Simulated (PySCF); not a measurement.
# CrH2O2: ligand-field states, part 2 of 2

PySCF 2.14.0. Atoms count from 0.

## 5. Ligand-field states: state-averaged CASSCF (avg hs)

What the job is given:

```
{"job": {"kind": "lf", "basis": {"metal": "x2c-TZVPall", "ligand": "x2c-SVPall"}, "nevpt": true, "avg": "hs"}, "charge": 0, "metal": "Cr", "open_shell": "d4"}
Cr     0.000000     0.000000     0.000000
O     -0.000000     0.000000     1.784441
H     -0.000000    -0.000000     2.733848
O      0.000000     0.000000    -1.784440
H      0.000000     0.000000    -2.733854
```

With the program's defaults for keys left out, this is: state-averaged CASSCF of the metal d shell, SC-NEVPT2 on the averaged canonical orbitals, state-interaction spin-orbit coupling.

Log:

```text
basis functions 86, electrons 42, active (4e, 5o)
stage 1: DIIS on the effective Fock matrix, level shift 0.30
cycle   1  E = -1200.3889891493  dE = -1.200e+03  max|g| = 3.924e-01
cycle   2  E = -1200.5004333150  dE = -1.114e-01  max|g| = 1.945e-01
cycle   3  E = -1200.5234980927  dE = -2.306e-02  max|g| = 1.115e-01
cycle   4  E = -1200.5442768045  dE = -2.078e-02  max|g| = 5.849e-02
cycle   5  E = -1200.5482900015  dE = -4.013e-03  max|g| = 5.782e-02
cycle   6  E = -1200.5504456355  dE = -2.156e-03  max|g| = 5.891e-02
cycle   7  E = -1200.5524011956  dE = -1.956e-03  max|g| = 5.209e-02
cycle   8  E = -1200.5540036452  dE = -1.602e-03  max|g| = 4.049e-02
cycle   9  E = -1200.5545242894  dE = -5.206e-04  max|g| = 3.535e-02
cycle  10  E = -1200.5546703376  dE = -1.460e-04  max|g| = 3.524e-02
cycle  11  E = -1200.5547531773  dE = -8.284e-05  max|g| = 2.927e-02
cycle  12  E = -1200.5548852858  dE = -1.321e-04  max|g| = 3.063e-02
cycle  13  E = -1200.5550096235  dE = -1.243e-04  max|g| = 2.747e-02
cycle  14  E = -1200.5550738241  dE = -6.420e-05  max|g| = 2.584e-02
cycle  15  E = -1200.5551646990  dE = -9.087e-05  max|g| = 2.304e-02
cycle  16  E = -1200.5552459644  dE = -8.127e-05  max|g| = 2.034e-02
cycle  17  E = -1200.5553181784  dE = -7.221e-05  max|g| = 1.773e-02
cycle  18  E = -1200.5553333366  dE = -1.516e-05  max|g| = 1.716e-02
cycle  19  E = -1200.5553417368  dE = -8.400e-06  max|g| = 1.672e-02
cycle  20  E = -1200.5553462394  dE = -4.503e-06  max|g| = 1.212e-02
cycle  21  E = -1200.5553527199  dE = -6.480e-06  max|g| = 1.558e-02
cycle  22  E = -1200.5553559596  dE = -3.240e-06  max|g| = 1.570e-02
cycle  23  E = -1200.5553556209  dE =  3.386e-07  max|g| = 1.589e-02
cycle  24  E = -1200.5553588995  dE = -3.279e-06  max|g| = 1.565e-02
cycle  25  E = -1200.5553615184  dE = -2.619e-06  max|g| = 1.270e-02
cycle  26  E = -1200.5554362557  dE = -7.474e-05  max|g| = 1.162e-02
stage 2: quasi-Newton rotations from the point of smallest gradient
cycle  28  E = -1200.5555200287  dE = -8.377e-05  max|g| = 5.075e-03
cycle  29  E = -1200.5555391956  dE = -1.917e-05  max|g| = 1.246e-03
cycle  30  E = -1200.5555402792  dE = -1.084e-06  max|g| = 2.979e-04
cycle  31  E = -1200.5555403562  dE = -7.697e-08  max|g| = 1.681e-04
cycle  32  E = -1200.5555403706  dE = -1.444e-08  max|g| = 4.192e-05
cycle  33  E = -1200.5555403747  dE = -4.111e-09  max|g| = 1.714e-05
cycle  34  E = -1200.5555403758  dE = -1.049e-09  max|g| = 5.634e-06
converged average energy = -1200.5555403758

 mult deg   label        CASSCF/cm-1   NEVPT2/cm-1
   5   2   5Pig                0.0           0.0
   5   1   5Sigmag+          847.3        4324.3
   5   2   5Deltag          8713.0       10765.3
   3   1   3Sigmag-        19006.9       11069.7
   3   2   3Deltag         17084.5       13236.4
   3   2   3Pig            18790.0       16460.2
   3   2   3Hg             18000.7       17029.6
   3   2   3Phig           18465.1       17294.7
   3   2   3Pig            20058.4       17616.8
   3   2   3Pig            21631.4       18617.5
   1   2   1Gammag         27368.2       19085.8
   3   2   3Phig           23044.2       19562.2
   1   1   1Sigmag+        27318.1       19643.2
   3   2   3Gammag         21264.9       22353.2
   3   1   3Sigmag-        23848.0       23263.5
   1   2   1Hg             25828.4       24165.3
   3   2   3Deltag         24232.6       24211.3
   1   2   1Deltag         28772.9       24620.5
   1   2   1Pig            28441.3       24650.1
   1   2   1Phig           28477.6       25419.9
   3   1   3Sigmag+        26935.3       26118.7
   3   2   3Deltag         27902.0       27072.4
   3   1   3Sigmag-        27974.7       27282.1
   3   2   3Pig            31426.0       28051.4
   3   2   3Phig           30466.4       28319.8
   1   2   1Phig           32679.1       28566.7
   3   2   3Gammag         30432.0       29950.5
   1   2   1Ig             29324.5       30069.8
   1   2   1Pig            33015.3       30859.9
   1   1   1Sigmag+        34156.3       31622.1
   3   2   3Pig            34033.5       32325.0
   1   1   1Sigmag+        36203.5       32424.9
   1   2   1Deltag         34564.0       32575.2
   3   2   3Deltag         35530.1       32636.1
   1   2   1Gammag         35237.7       33565.9
   1   2   1Pig            38449.9       33612.0
   3   1   3Sigmag+        36861.9       34064.9
   1   2   1Deltag         37006.8       34407.6
   3   2   3Pig            48020.0       40306.6
   1   2   1Deltag         45395.5       41060.1
   1   1   1Sigmag+        46480.5       41387.8
   1   2   1Pig            48193.9       41684.0
   1   2   1Phig           45011.6       42890.6
   3   2   3Phig           48874.6       42960.3
   1   1   1Sigmag-        49754.5       45213.1
   3   1   3Sigmag-        52814.5       46567.2
   1   2   1Phig           56925.1       48148.9
   3   2   3Deltag         55151.8       48931.2
   3   1   3Sigmag-        59061.7       51696.1
   1   2   1Gammag         58884.2       52178.3
   1   2   1Deltag         60752.3       53916.9
   1   1   1Sigmag+        63476.6       54686.4
   1   2   1Pig            63365.6       57226.2
   3   2   3Pig            63808.1       58628.1
   1   1   1Sigmag+        76901.1       67570.4
   1   2   1Pig            80573.3       69613.4
   1   2   1Deltag         82848.0       70875.0
   1   1   1Sigmag+       103670.4       87230.9

spin-orbit levels / cm-1
      0.00  x2  5Pig 1.00
     50.36  x1  5Pig 1.00
     66.37  x1  5Pig 1.00
    120.95  x2  5Pig 1.00
    186.69  x2  5Pig 1.00
    256.36  x2  5Pig 1.00
   4457.06  x2  5Sigmag+ 1.00
   4460.17  x2  5Sigmag+ 1.00
   4461.20  x1  5Sigmag+ 1.00
  10658.98  x1  5Deltag 1.00
  10659.13  x1  5Deltag 1.00
  10779.57  x2  5Deltag 1.00
  10895.75  x2  5Deltag 1.00
  11007.87  x2  5Deltag 1.00
  11116.15  x2  5Deltag 1.00
  11182.58  x1  3Sigmag- 1.00
  11205.03  x2  3Sigmag- 1.00
  13160.29  x2  3Deltag 1.00
  13348.75  x2  3Deltag 0.99
  13560.20  x2  3Deltag 1.00
  16578.08  x2  3Pig 0.99
  16593.22  x1  3Pig 1.00
  16597.35  x1  3Pig 1.00
  16599.92  x2  3Pig 0.99
  17010.76  x2  3Hg 0.99
  17159.26  x2  3Hg 1.00
  17290.00  x2  3Hg 1.00
  17317.42  x2  3Phig 0.99
  17426.01  x2  3Phig 0.99
  17529.47  x2  3Phig 0.97
```

Wall time 3.9 s (1 thread of AMD EPYC 9R14, shared host); peak memory 0.44 GiB.

Warnings kept with the result: strongly covalent, metal-shell active space is small for this complex.

From this job:

```
             quantity     value
spin-orbit constant ζ  224 cm⁻¹
```

Powder susceptibility:

```
T (K)  χT (cm³ K/mol)  μ(eff)
    2           1.171    3.06
   20           1.576    3.55
  100           2.300    4.29
  300           2.781    4.72
```

## 6. Ligand field across the series

From the NEVPT2 states (cm⁻¹; the spread is that of the fitted one-electron ligand-field levels):

```
step            setting  ground state        next state  orbital spread  Racah B    ζ  μ(eff), 300 K
   3           as given          5Pig  5Sigmag+ at 4986           10320      755  217           4.73
   4  basis x2c-TZVPall          5Pig  5Sigmag+ at 4780           10209      748  217           4.73
   5             avg hs          5Pig  5Sigmag+ at 4324            9922      760  224           4.72
```

## 7. What came out

This closing draws on all 2 parts.

| quantity | value |
| --- | --- |
| point group | Dinfh |
| rotational constants (main isotopes) | 4.32, 4.32 GHz |
| spin-orbit constant ζ (step 3, state-averaged CASSCF) | 217 cm⁻¹ |
| ground multiplicity, μ(eff) at 300 K (step 3, 2 donors at 1.78 Å) | 5, 4.73 μB |
| ground multiplicity, μ(eff) at 300 K (step 4, 2 donors at 1.78 Å) | 5, 4.73 μB |
| ground multiplicity, μ(eff) at 300 K (step 5, 2 donors at 1.78 Å) | 5, 4.72 μB |

In words: The optimisation took 8 steps and gained 0.311 eV; among the close pairs (by a distance rule), Cr0–O3 changed most, from 1.881 to 1.784 Å. No frequency check was run at this level, so the end point may be a saddle. In step 3, χT goes from 1.17 at 2 K to 2.80 cm³ K/mol at 300 K, as higher levels fill or mix in. The bonding is strongly covalent, and an active space of the metal's shell alone is small for it, so these values are rough.
